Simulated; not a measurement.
# C2H9AlSi2: molecular dynamics

Purpose: to follow the molecule's vibrations and see whether its bonds hold. The start is relaxed first. Runs: 400 steps of 0.5 fs under a Langevin thermostat at 200 K; 400 steps of 1 fs at constant energy, with velocities drawn for 1000 K. SMILES of the start: C[SiH2][Al]1[CH2][SiH2]1.

All numbers below are computed with an electronic-structure code (RHF/STO-3G).

### 1 Starting point

Bond lengths: C1–Si2 1.799 Å, Si2–Al3 2.331 Å, Al3–C4 2.073 Å, Al3–Si5 2.399 Å, C4–Si5 1.876 Å, C1–H6 1.139 Å, C1–H7 1.114 Å, C1–H8 1.124 Å, Si2–H9 1.428 Å, Si2–H10 1.479 Å, C4–H11 1.050 Å, C4–H12 1.098 Å, Si5–H13 1.493 Å, Si5–H14 1.503 Å. Angles (14 of 27 angles, heavy atoms first): C1–Si2–Al3 108.4°, Si2–Al3–C4 150.6°, Si2–Al3–Si5 149.7°, C4–Al3–Si5 48.9°, Al3–C4–Si5 74.6°, Al3–Si5–C4 56.4°, C1–Si2–H9 110.0°, C1–Si2–H10 109.9°, Al3–Si2–H9 108.9°, Al3–Si2–H10 108.9°, Si2–C1–H6 113.5°, Si2–C1–H7 111.8°, Si2–C1–H8 112.2°, Al3–C4–H11 111.7°.

Coordinates:

```xyz
14

C    -2.4301    0.0043   -1.0353
Si   -1.2883   -1.3371   -0.6697
Al    0.5386   -0.4566    0.4791
C     2.5679   -0.0521    0.6056
Si    1.7154    1.4411    1.3571
H    -1.9728    0.8290   -1.6738
H    -3.3265   -0.3552   -1.5909
H    -2.7801    0.5306   -0.1054
H    -0.8279   -1.9313   -1.8835
H    -1.9511   -2.3448    0.1858
H     2.9841    0.1415   -0.3386
H     3.0808   -0.6683    1.3553
H     1.7994    2.6562    0.4938
H     1.8776    1.5133    2.8493
```

### 2 Preparing the start

File input.yaml:

```yaml
crystal:
  periodic: [false, false, false]
  atoms:
    - { symbol: C, position_ang: [-2.4301, 0.0043, -1.0353] }
    - { symbol: Si, position_ang: [-1.2883, -1.3371, -0.6697] }
    - { symbol: Al, position_ang: [0.5386, -0.4566, 0.4791] }
    - { symbol: C, position_ang: [2.5679, -0.0521, 0.6056] }
    - { symbol: Si, position_ang: [1.7154, 1.4411, 1.3571] }
    - { symbol: H, position_ang: [-1.9728, 0.829, -1.6738] }
    - { symbol: H, position_ang: [-3.3265, -0.3552, -1.5909] }
    - { symbol: H, position_ang: [-2.7801, 0.5306, -0.1054] }
    - { symbol: H, position_ang: [-0.8279, -1.9313, -1.8835] }
    - { symbol: H, position_ang: [-1.9511, -2.3448, 0.1858] }
    - { symbol: H, position_ang: [2.9841, 0.1415, -0.3386] }
    - { symbol: H, position_ang: [3.0808, -0.6683, 1.3553] }
    - { symbol: H, position_ang: [1.7994, 2.6562, 0.4938] }
    - { symbol: H, position_ang: [1.8776, 1.5133, 2.8493] }
basis:
  gaussian: { orbitals: STO-3G }
hamiltonian:
  xc: hf
relax:
  f_tol: 0.02
  max_steps: 40
scf:
  lower_state_search: "off"
```

Command:

```bash
> dft run input.yaml --threads 1 --pin off --max-ram 2048MiB --backend cpu --events-out ev --progress --plain --runs-dir out
```

Standard output, cut to the lines that bear on the results:

```text
Warning: RAYON_NUM_THREADS=1 ignored (pool sized by the plan → 1); use --threads N
[...]
Functional definition: HF
[...]
611 factors; integrals over basis functions are off by at most 2.3e-5 eV
[...]
mean field -24222.96145550 eV, -890.1774145768 hartree, gradient 2.7e-6 eV, S^2 0.000000; 0 other end points of the search recorded, 0 dependent functions left out
[...]
reference -24222.96145550 eV, -890.1774145768 hartree; 31, 31 occupied and 15, 15 virtual orbitals, 611 factors
relax step   1: F+E_penalty+E_count = -24222.96145550 eV  Δ(F+E_penalty+E_count) = +0.000e0 eV  max|allowed force component| = 4.197e0 eV/Å  Δτ_max = 0.0000 Å  (25 SCF iters, accepted)
[...]
relax step   3: F+E_penalty+E_count = -24224.67734301 eV  Δ(F+E_penalty+E_count) = -2.023e-1 eV  max|allowed force component| = 6.520e-1 eV/Å  Δτ_max = 0.1531 Å  (25 SCF iters, accepted)
[...]
relax step   5: F+E_penalty+E_count = -24224.73093611 eV  Δ(F+E_penalty+E_count) = -2.226e-2 eV  max|allowed force component| = 1.802e-1 eV/Å  Δτ_max = 0.1999 Å  (23 SCF iters, accepted)
[...]
relax step   7: F+E_penalty+E_count = -24224.74278917 eV  Δ(F+E_penalty+E_count) = -4.997e-3 eV  max|allowed force component| = 1.055e-1 eV/Å  Δτ_max = 0.0695 Å  (18 SCF iters, accepted)
[...]
relax step   9: F+E_penalty+E_count = -24224.74499829 eV  Δ(F+E_penalty+E_count) = -1.176e-3 eV  max|allowed force component| = 3.931e-2 eV/Å  Δτ_max = 0.0280 Å  (18 SCF iters, accepted)
[...]
Total energy: -24224.74520352 eV, -890.2429661072 hartree
Atom 0 at    -2.594882    -0.046680    -1.094334 Å, force    -0.002195    -0.002062    -0.000016 eV/Å
Atom 1 at    -1.167555    -1.170179    -0.642041 Å, force    -0.005452     0.002271    -0.007326 eV/Å
Atom 2 at     0.601294    -0.068996     0.294561 Å, force    -0.004216    -0.017304    -0.001507 eV/Å
Atom 3 at     2.458296    -0.106951     0.584065 Å, force    -0.003253     0.005900     0.002396 eV/Å
Atom 4 at     1.714916     1.448300     1.384448 Å, force     0.014995     0.017376     0.005050 eV/Å
Atom 5 at    -2.300153     0.705049    -1.815845 Å, force    -0.001623     0.000732     0.000150 eV/Å
Atom 6 at    -3.411998    -0.607386    -1.530141 Å, force    -0.000545    -0.001689    -0.000198 eV/Å
Atom 7 at    -2.986084     0.472700    -0.228540 Å, force     0.002001     0.001201     0.000632 eV/Å
Atom 8 at    -0.786059    -1.869451    -1.825515 Å, force     0.000056     0.001262     0.001988 eV/Å
Atom 9 at    -1.669988    -2.156434     0.258416 Å, force     0.001859    -0.000103     0.000678 eV/Å
Atom 10 at     3.140908     0.049102    -0.237889 Å, force    -0.000194     0.000969     0.001519 eV/Å
Atom 11 at     2.887419    -0.836166     1.254854 Å, force     0.002297    -0.001960    -0.001023 eV/Å
Atom 12 at     2.212120     2.663328     0.827758 Å, force     0.001891    -0.005068     0.001873 eV/Å
Atom 13 at     1.888765     1.494364     2.799003 Å, force    -0.005621    -0.001524    -0.004214 eV/Å
Dipole moment:    -0.411514    -0.084037    -0.119587 e Å
Checks for a lower state left out: stability, starts, cluster_reference, orbital_swaps, neighbouring_geometries, increment
```

Run time: 13 s. Hardware: 1 thread of Arm Neoverse V1, shared host; peak memory 0.11 GiB.

Step by step:

| step | energy from step 1 (eV) | largest force component (eV/Å) |
| --- | --- | --- |
| 1 | 0.0000 | 4.1974 |
| 2 | -1.5136 | 2.4132 |
| 3 | -1.7159 | 0.6520 |
| 4 | -1.7472 | 0.2412 |
| 5 | -1.7695 | 0.1802 |
| 6 | -1.7763 | 0.0890 |
| 7 | -1.7813 | 0.1055 |
| 8 | -1.7824 | 0.0895 |
| 9 | -1.7835 | 0.0393 |
| 10 | -1.7837 | 0.0174 |

Step 1 is the start.

After: Bond lengths: C1–Si2 1.872 Å, Si2–Al3 2.284 Å, Al3–C4 1.880 Å, Al3–Si5 2.175 Å, C4–Si5 1.901 Å, C1–H6 1.083 Å, C1–H7 1.083 Å, C1–H8 1.083 Å, Si2–H9 1.427 Å, Si2–H10 1.427 Å, C4–H11 1.080 Å, C4–H12 1.080 Å, Si5–H13 1.426 Å, Si5–H14 1.426 Å. Angles (14 of 27 angles, heavy atoms first): C1–Si2–Al3 113.6°, Si2–Al3–C4 144.9°, Si2–Al3–Si5 159.8°, C4–Al3–Si5 55.3°, Al3–C4–Si5 70.2°, Al3–Si5–C4 54.4°, C1–Si2–H9 107.3°, C1–Si2–H10 107.4°, Al3–Si2–H9 111.7°, Al3–Si2–H10 110.3°, Si2–C1–H6 111.7°, Si2–C1–H7 111.2°, Si2–C1–H8 111.7°, Al3–C4–H11 120.3°.

### 3 Run 1

400 steps of 0.5 fs under a Langevin thermostat at 200 K, from the relaxed start.

File input.yaml:

```yaml
crystal:
  periodic: [false, false, false]
  atoms:
    - { symbol: C, position_ang: [-2.594882, -0.04668, -1.094334] }
    - { symbol: Si, position_ang: [-1.167555, -1.170179, -0.642041] }
    - { symbol: Al, position_ang: [0.601294, -0.068996, 0.294561] }
    - { symbol: C, position_ang: [2.458296, -0.106951, 0.584065] }
    - { symbol: Si, position_ang: [1.714916, 1.4483, 1.384448] }
    - { symbol: H, position_ang: [-2.300153, 0.705049, -1.815845] }
    - { symbol: H, position_ang: [-3.411998, -0.607386, -1.530141] }
    - { symbol: H, position_ang: [-2.986084, 0.4727, -0.22854] }
    - { symbol: H, position_ang: [-0.786059, -1.869451, -1.825515] }
    - { symbol: H, position_ang: [-1.669988, -2.156434, 0.258416] }
    - { symbol: H, position_ang: [3.140908, 0.049102, -0.237889] }
    - { symbol: H, position_ang: [2.887419, -0.836166, 1.254854] }
    - { symbol: H, position_ang: [2.21212, 2.663328, 0.827758] }
    - { symbol: H, position_ang: [1.888765, 1.494364, 2.799003] }
basis:
  gaussian: { orbitals: STO-3G }
hamiltonian:
  xc: hf
md:
  timestep: 0.5
  n_steps: 400
  ensemble: nvt_langevin
  temperature: 200.0
  initial_velocities: maxwell_boltzmann
  seed: 130132
  friction: 0.01
scf:
  lower_state_search: "off"
```

Command:

```bash
> dft run input.yaml --threads 1 --pin off --max-ram 2048MiB --backend cpu --events-out ev --progress --plain --runs-dir out
```

Standard output, cut to the lines that bear on the results:

```text
Warning: RAYON_NUM_THREADS=1 ignored (pool sized by the plan → 1); use --threads N
[...]
[... 1 set-up line as earlier in the session ...]
[...]
617 factors; integrals over basis functions are off by at most 2.3e-5 eV
[...]
mean field -24224.74524666 eV, -890.2429676929 hartree, gradient 1.1e-6 eV, S^2 0.000000; 0 other end points of the search recorded, 0 dependent functions left out
[...]
reference -24224.74524666 eV, -890.2429676929 hartree; 31, 31 occupied and 15, 15 virtual orbitals, 617 factors
md step     0: t =     0.00 fs  T =   185.7 K  F+E_penalty+E_count = -24224.74524666 eV  E_kin = 0.336076 eV  (24 SCF iters)
[...]
md step    25: t =    12.50 fs  T =    72.5 K  F+E_penalty+E_count = -24224.53173322 eV  E_kin = 0.131257 eV  (19 SCF iters)
[...]
md step    50: t =    25.00 fs  T =   120.4 K  F+E_penalty+E_count = -24224.58430685 eV  E_kin = 0.217923 eV  (18 SCF iters)
[...]
md step    75: t =    37.50 fs  T =   143.9 K  F+E_penalty+E_count = -24224.61163454 eV  E_kin = 0.260354 eV  (18 SCF iters)
[...]
md step    98: t =    49.00 fs  T =    99.5 K  F+E_penalty+E_count = -24224.49919726 eV  E_kin = 0.180126 eV  (19 SCF iters)
md step    99: t =    49.50 fs  T =    96.2 K  F+E_penalty+E_count = -24224.48282831 eV  E_kin = 0.174050 eV  (18 SCF iters)
```

### 4 The output, continued: dynamics from the start

The log, continued, cut to the lines that bear on the results:

```text
md step   100: t =    50.00 fs  T =    96.0 K  F+E_penalty+E_count = -24224.47905235 eV  E_kin = 0.173760 eV  (18 SCF iters)
[...]
md step   133: t =    66.50 fs  T =   154.0 K  F+E_penalty+E_count = -24224.55476957 eV  E_kin = 0.278720 eV  (19 SCF iters)
[...]
md step   166: t =    83.00 fs  T =   181.5 K  F+E_penalty+E_count = -24224.52246836 eV  E_kin = 0.328429 eV  (19 SCF iters)
[...]
md step   199: t =    99.50 fs  T =   209.6 K  F+E_penalty+E_count = -24224.48592730 eV  E_kin = 0.379347 eV  (19 SCF iters)
[...]
md step   230: t =   115.00 fs  T =   160.9 K  F+E_penalty+E_count = -24224.40671675 eV  E_kin = 0.291248 eV  (18 SCF iters)
md step   231: t =   115.50 fs  T =   161.3 K  F+E_penalty+E_count = -24224.41478332 eV  E_kin = 0.291812 eV  (18 SCF iters)
```

### 5 The output, continued: dynamics from the start

Output, continued, cut to the lines that bear on the results:

```text
md step   232: t =   116.00 fs  T =   167.1 K  F+E_penalty+E_count = -24224.42705946 eV  E_kin = 0.302469 eV  (18 SCF iters)
[...]
md step   257: t =   128.50 fs  T =   190.1 K  F+E_penalty+E_count = -24224.44298556 eV  E_kin = 0.344050 eV  (19 SCF iters)
[...]
md step   282: t =   141.00 fs  T =   218.3 K  F+E_penalty+E_count = -24224.46635135 eV  E_kin = 0.395053 eV  (17 SCF iters)
[...]
md step   307: t =   153.50 fs  T =   194.0 K  F+E_penalty+E_count = -24224.54680200 eV  E_kin = 0.351159 eV  (18 SCF iters)
[...]
md step   398: t =   199.00 fs  T =   161.0 K  F+E_penalty+E_count = -24224.50666359 eV  E_kin = 0.291405 eV  (19 SCF iters)
md step   399: t =   199.50 fs  T =   151.7 K  F+E_penalty+E_count = -24224.50288418 eV  E_kin = 0.274521 eV  (19 SCF iters)
[...]
Atom 6 at    -3.490720    -0.650974    -1.509691 Å, force     0.409623    -0.054707     0.344855 eV/Å
Atom 7 at    -2.945907     0.445214    -0.248753 Å, force     0.184830    -0.297035    -0.357655 eV/Å
Atom 8 at    -0.607303    -1.840268    -1.884679 Å, force    -0.263914     0.075128    -0.071078 eV/Å
Atom 9 at    -1.689730    -2.388863     0.065047 Å, force    -0.050371     0.253177    -0.336229 eV/Å
Atom 10 at     3.138631    -0.539713     0.407449 Å, force    -0.806667     0.495944    -0.501221 eV/Å
Atom 11 at     2.580936    -1.085165     1.885807 Å, force    -0.904334     0.002043     0.021278 eV/Å
Atom 12 at     2.158383     2.380351     0.939166 Å, force    -0.206239    -0.463509    -0.058885 eV/Å
Atom 13 at     1.495665     1.589693     2.965732 Å, force     0.158080    -0.550997    -0.333937 eV/Å
Dipole moment:    -0.429366    -0.130059    -0.121483 e Å
Checks for a lower state left out: stability, starts, cluster_reference, orbital_swaps, neighbouring_geometries, increment
```

Wall time 6.7 min (1 thread of Arm Neoverse V1, shared host); peak memory 0.095 GiB.

### 6 Frames and traces

The trajectory, every 21 steps (energies from step 0):

| time (fs) | T (K) | potential energy change (meV/atom) |
| --- | --- | --- |
| 0.0 | 186 | 0.0 |
| 10.5 | 80 | 14.0 |
| 21.0 | 113 | 12.2 |
| 31.5 | 98 | 13.6 |
| 42.0 | 129 | 13.9 |
| 52.5 | 152 | 12.4 |
| 63.0 | 129 | 16.7 |
| 73.5 | 132 | 16.8 |
| 84.0 | 195 | 14.5 |
| 94.5 | 191 | 20.5 |
| 105.0 | 138 | 29.5 |
| 115.5 | 161 | 23.6 |
| 126.0 | 205 | 19.0 |
| 136.5 | 231 | 18.3 |
| 147.0 | 168 | 23.3 |
| 157.5 | 163 | 18.4 |
| 168.0 | 222 | 9.8 |
| 178.5 | 153 | 18.0 |
| 189.0 | 136 | 21.5 |
| 199.5 | 152 | 17.3 |
| 200.0 | 147 | 17.9 |

time (fs), T (K) and a bar:
```
      0.0        186 ####################
      8.5        104 
     17.5        121 ####
     26.0        122 ####
     35.0        113 ##
     43.5        133 #######
     52.0        142 #########
     61.0        156 #############
     69.5        141 #########
     78.5        146 ##########
     87.0        133 #######
     95.5        178 ##################
    104.5        141 #########
    113.0        189 #####################
    121.5        142 #########
    130.5        152 ############
    139.0        225 ##############################
    148.0        168 ################
    156.5        168 ################
    165.0        154 ############
    174.0        150 ###########
    182.5        177 ##################
    191.5        135 ########
    200.0        147 ###########
```

Maxima of the velocity power spectrum (cm⁻¹, relative height; resolution about 330 cm⁻¹): 420 (54), 880 (100), 1170 (86), 1750 (37), 3670 (42).

### 7 Frames from the trajectory

Positions (Å) and forces (eV/Å):

```xyz
14
time_fs=28.5 T=130 dE=0.1241
C    -2.539    0.037   -1.043   -1.665   -0.495    1.254
Si   -1.210   -1.164   -0.635    0.706   -0.315    0.188
Al    0.601   -0.125    0.329   -0.580   -0.342    0.174
C     2.442   -0.171    0.629    0.471   -0.217    0.442
Si    1.707    1.433    1.369   -0.264   -0.840   -0.445
H    -2.171    0.825   -1.642    0.194    1.040   -0.758
H    -3.331   -0.478   -1.577    0.108    0.284   -0.145
H    -3.013    0.462   -0.146    0.502   -0.130   -0.644
H    -0.904   -1.814   -1.861    0.248   -0.064   -0.116
H    -1.802   -2.170    0.174    0.068   -0.092    0.267
H     3.067   -0.051   -0.240    0.283    0.028   -0.026
H     2.925   -0.870    1.326   -0.438    0.552   -0.577
H     2.138    2.626    0.764    0.376    0.470   -0.228
H     1.924    1.503    2.755   -0.007    0.121    0.615
14
time_fs=57.0 T=140 dE=0.1823
C    -2.556    0.066   -1.050    0.214    0.125   -0.757
Si   -1.230   -1.194   -0.641    0.206    0.104    0.398
Al    0.582   -0.206    0.332    1.046    0.194    0.314
C     2.447   -0.233    0.742    0.828   -0.323   -0.654
Si    1.688    1.398    1.338    0.450    0.255    0.574
H    -2.151    0.940   -1.560    0.050   -0.308    0.051
H    -3.316   -0.349   -1.719    0.103    0.220    0.661
H    -2.998    0.445   -0.138   -0.407   -0.205   -0.063
H    -0.853   -1.940   -1.788   -0.098    0.020   -0.273
H    -1.782   -2.137    0.275   -0.127   -0.027   -0.029
H     3.170   -0.176   -0.093   -0.931    0.144    0.501
H     2.960   -0.829    1.499   -0.742   -0.004   -0.215
H     2.365    2.581    0.834   -0.473   -0.510    0.291
H     1.762    1.374    2.792   -0.117    0.316   -0.799
14
time_fs=85.5 T=171 dE=0.2457
C    -2.571    0.050   -1.067    0.137    0.942   -0.808
Si   -1.270   -1.219   -0.583    0.719    0.117   -0.291
Al    0.597   -0.214    0.336   -0.651   -0.493   -0.042
C     2.409   -0.313    0.821    0.274   -0.002    0.829
Si    1.644    1.352    1.395    0.432   -0.408   -0.428
H    -2.056    0.889   -1.589   -0.920   -0.840    0.551
H    -3.414   -0.264   -1.684    0.788   -0.461   -0.301
H    -3.083    0.457   -0.209    0.472    0.279    0.524
H    -0.780   -1.951   -1.727   -0.611    0.200    0.223
H    -1.848   -2.155    0.316   -0.087   -0.171    0.042
H     3.273   -0.324    0.160   -0.482    0.149    0.076
H     2.649   -0.948    1.678   -0.240    0.013   -0.521
H     2.255    2.373    0.643    0.130    0.644   -0.132
H     1.783    1.631    2.776    0.037    0.029    0.281
14
time_fs=114.5 T=155 dE=0.3384
C    -2.621   -0.003   -1.086    0.994   -1.103   -2.360
Si   -1.255   -1.200   -0.561   -0.804    0.326    0.611
Al    0.586   -0.267    0.371   -1.714    0.041   -0.764
C     2.325   -0.425    0.892    0.464    0.838    1.852
Si    1.592    1.292    1.444    0.490    0.226   -0.733
H    -2.259    0.693   -1.874   -0.534   -0.559    1.010
H    -3.407   -0.637   -1.562    0.507    1.285    0.991
H    -2.965    0.557   -0.239   -0.641    0.206    0.123
H    -0.964   -2.072   -1.624    0.076   -0.298   -0.578
H    -1.917   -1.993    0.423    0.183   -0.201    0.059
H     3.095   -0.371    0.155    0.567   -0.012   -0.202
H     2.617   -1.056    1.720    0.150   -0.281   -0.356
H     2.301    2.388    0.831   -0.273   -0.292    0.389
H     1.362    1.528    2.835    0.535   -0.174   -0.043
14
time_fs=143.0 T=163 dE=0.3644
C    -2.607   -0.010   -1.083   -1.129    1.293   -0.500
Si   -1.308   -1.253   -0.602   -0.075   -0.434   -0.288
Al    0.530   -0.293    0.407   -1.231   -0.047   -0.249
C     2.285   -0.378    0.942    1.586   -1.079    0.851
Si    1.607    1.254    1.483   -1.210    0.430   -0.015
H    -2.353    0.535   -1.998    0.163   -0.113    0.523
H    -3.512   -0.546   -1.343   -0.029   -0.118    0.055
H    -2.935    0.749   -0.343    0.833   -0.913   -0.482
H    -1.046   -1.995   -1.832    0.042    0.436    0.851
H    -2.038   -2.148    0.255    0.524    0.036   -0.027
H     3.067   -0.405    0.221    0.342    0.415   -0.867
H     2.698   -0.916    1.768   -0.436   -0.936    0.314
H     2.334    2.335    0.987    0.341    0.937   -0.191
H     1.469    1.318    2.900    0.280    0.092    0.025
14
time_fs=171.5 T=186 dE=0.1871
C    -2.638   -0.046   -1.099    0.790    0.416    1.199
Si   -1.275   -1.282   -0.659   -0.231    0.716    0.581
Al    0.448   -0.281    0.472   -0.007    0.055    0.392
C     2.253   -0.448    0.982   -0.887    0.526    0.775
Si    1.601    1.250    1.525   -0.200    0.323   -1.069
H    -2.305    0.578   -1.922   -0.377   -0.020    0.007
H    -3.549   -0.553   -1.357   -0.340   -0.051   -0.378
H    -2.868    0.619   -0.241    0.267   -0.685   -0.948
H    -0.768   -1.874   -1.837   -0.083   -0.214   -0.438
H    -1.878   -2.315    0.118    0.059   -0.069   -0.018
H     2.999   -0.428    0.210    0.623   -0.482    0.339
H     2.475   -1.035    1.870    0.478   -0.387   -0.918
H     2.235    2.285    0.770   -0.092    0.024    0.082
H     1.738    1.589    2.890    0.000   -0.153    0.395
14
time_fs=200.0 T=147 dE=0.2501
C    -2.615   -0.125   -1.122   -0.514   -0.695    0.520
Si   -1.176   -1.282   -0.699   -0.709   -0.342    0.086
Al    0.452   -0.333    0.535    0.354    0.361   -0.095
C     2.250   -0.482    1.039    1.460    0.345    1.255
Si    1.537    1.241    1.567    0.414    0.284   -0.038
H    -2.365    0.580   -1.883    0.473    0.587   -0.435
H    -3.491   -0.651   -1.510    0.410   -0.055    0.345
H    -2.946    0.445   -0.249    0.185   -0.297   -0.358
H    -0.607   -1.840   -1.885   -0.264    0.075   -0.071
H    -1.690   -2.389    0.065   -0.050    0.253   -0.336
H     3.139   -0.540    0.407   -0.807    0.496   -0.501
H     2.581   -1.085    1.886   -0.904    0.002    0.021
H     2.158    2.380    0.939   -0.206   -0.464   -0.059
H     1.496    1.590    2.966    0.158   -0.551   -0.334
```

On run 1: Against a set 200 K the second half averages 173 K with a spread of 32 K; 20 meV/atom has gone into potential energy, and a thermostat that acts over some 100 fs has not made it up in 200 fs. The bonding pattern survives the run.

### 8 Run 2

400 steps of 1 fs at constant energy, with velocities drawn for 1000 K, from the relaxed start.

Changes to input.yaml since step 3:

```diff
@@ -22,9 +22,8 @@
 md:
-  timestep: 0.5
+  timestep: 1.0
   n_steps: 400
-  ensemble: nvt_langevin
-  temperature: 200.0
+  ensemble: nve
+  temperature: 1000.0
   initial_velocities: maxwell_boltzmann
-  seed: 130132
-  friction: 0.01
+  seed: 618202
 scf:
```

Command:

```bash
> dft run input.yaml --threads 1 --pin off --max-ram 2048MiB --backend cpu --events-out ev --progress --plain --runs-dir out
```

Standard output, cut to the lines that bear on the results:

```text
Warning: RAYON_NUM_THREADS=1 ignored (pool sized by the plan → 1); use --threads N
[...]
[... 1 set-up line as earlier in the session ...]
[...]
617 factors; integrals over basis functions are off by at most 2.3e-5 eV
[...]
mean field -24224.74524666 eV, -890.2429676929 hartree, gradient 1.1e-6 eV, S^2 0.000000; 0 other end points of the search recorded, 0 dependent functions left out
[...]
reference -24224.74524666 eV, -890.2429676929 hartree; 31, 31 occupied and 15, 15 virtual orbitals, 617 factors
md step     0: t =     0.00 fs  T =  1000.0 K  F+E_penalty+E_count = -24224.74524666 eV  E_kin = 1.551120 eV  conserved = -24223.19412668 eV  (24 SCF iters)
[...]
md step    20: t =    20.00 fs  T =   312.4 K  F+E_penalty+E_count = -24223.61517024 eV  E_kin = 0.484633 eV  conserved = -24223.13053752 eV  (18 SCF iters)
[...]
md step    40: t =    40.00 fs  T =   602.6 K  F+E_penalty+E_count = -24224.11136537 eV  E_kin = 0.934735 eV  conserved = -24223.17662997 eV  (19 SCF iters)
[...]
md step    60: t =    60.00 fs  T =   462.7 K  F+E_penalty+E_count = -24223.85737406 eV  E_kin = 0.717757 eV  conserved = -24223.13961736 eV  (18 SCF iters)
[...]
md step    78: t =    78.00 fs  T =   261.9 K  F+E_penalty+E_count = -24223.54844175 eV  E_kin = 0.406201 eV  conserved = -24223.14224037 eV  (18 SCF iters)
md step    79: t =    79.00 fs  T =   364.2 K  F+E_penalty+E_count = -24223.73008184 eV  E_kin = 0.564977 eV  conserved = -24223.16510448 eV  (18 SCF iters)
```

(Continued in part 2 of 2.)
